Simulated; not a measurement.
# Zn4SiO4: the cost of one run

Program: an electronic-structure code. Level of theory: DFT PBE+D3(BJ), scalar-relativistic, plane waves, PAW. These are calculated values, not measurements.

7 further runs of the same task are left out: 1 that didn't finish, 6 set aside as unsound or not needed.

**1. The structure to begin with**

The structure is hexagonal, space group P-6m2 (No. 187). The conventional cell has a = 3.272 Å, b = 3.272 Å, c = 15.500 Å, α = 90.00°, β = 90.00°, γ = 120.00°. Around Zn (site symmetry -6m2) lie 3 O at 1.89 Å. O (site symmetry -6m2) has 3 Zn at 1.89 Å in its first shell of neighbours.

Structure file:

```xyz
8
Lattice="6.5437 0.0000 0.0000 -3.2719 5.6670 0.0000 0.0000 0.0000 15.5000" Properties=species:S:1:pos:R:3 pbc="T T T"
Zn    0.0000    1.8890    4.0000
Zn   -1.6359    4.7225    4.0000
Zn    3.2719    1.8890    4.0000
Zn    1.6359    4.7225    4.0000
O     1.6359    0.9445    4.0000
O     0.0000    3.7780    4.0000
O     4.9078    0.9445    4.0000
O     3.2719    3.7780    4.0000
```

This is the clean substrate in the cell of the map, relaxed beforehand with the same method.

**3. Plan of the scan**

Atoms count from 1 in the order of the input.

Si is moved over the surface cell; relaxed at each place: the height of the adsorbate's atoms; substrate rigid; the origin of the map has the adsorbate above Zn1.

The axes are (1) position of Si9 along the first surface vector, from above Zn1: 6 values from 0.000 to 0.833, periodic; (2) position of Si9 along the second surface vector, from above Zn1: 6 values from 0.000 to 0.833, periodic.

Relaxed at each point: the height of the adsorbate's atoms; substrate rigid. Points are written as (first, second).

The two vectors of the plane (Å): (3.272, 0.000, 0.000); (-1.636, 2.833, 0.000).

(The set-up runs are not shown.)

**4. Grid point (0/6, 0/6) of the map's two axes**

Input file input.yaml:

```yaml
crystal:
  lattice:
    - [6.5437015268, 0.0, 0.0]
    - [-3.2718507634, 5.667011757, 0.0]
    - [0.0, 0.0, 15.5]
  atoms:
    - { symbol: Zn, position: [0.1666666667, 0.3333333333, 0.2580645161] }
    - { symbol: Zn, position: [0.1666666667, 0.8333333333, 0.2580645161] }
    - { symbol: Zn, position: [0.6666666667, 0.3333333333, 0.2580645161] }
    - { symbol: Zn, position: [0.6666666667, 0.8333333333, 0.2580645161] }
    - { symbol: O, position: [0.3333333333, 0.1666666667, 0.2580645161] }
    - { symbol: O, position: [0.3333333333, 0.6666666667, 0.2580645161] }
    - { symbol: O, position: [0.8333333333, 0.1666666667, 0.2580645161] }
    - { symbol: O, position: [0.8333333333, 0.6666666667, 0.2580645161] }
    - { symbol: Si, position: [0.1666666667, 0.3333333333, 0.4090322581], spin: 2.0 }
basis:
  ecutwfc: 420
kpoints:
  mp_grid: { grid: [6, 6, 1] }
hamiltonian:
  xc: pbe
  pseudopotentials: { kind: paw, paw: { folder: soft_1 } }
  dispersion: d3bj
scf:
  occupations: { method: gaussian, width: 0.05 }
output:
  forces: true
  eigenvalues: true
  populations: true
magnetization:
  spin_polarized: true
relax:
  adjacent_minimum: "off"
  f_tol: 0.025
  max_steps: 16
  constraints: [{ sites: [0, 1, 2, 3, 4, 5, 6, 7] }, { sites: [8], fix: xy }]
efield:
  axis: 3
  dipole_correction: true
  ramp_width: 0.04
```

Command:

```bash
$ dft run input.yaml --threads 4 --pin off --max-ram 12288MiB --backend cpu --events-out ev --progress --plain --runs-dir out
```

What time and memory should one allow on 4 threads of Arm Neoverse V1, shared host?

About 65 s, with a peak of 1.2 GiB.
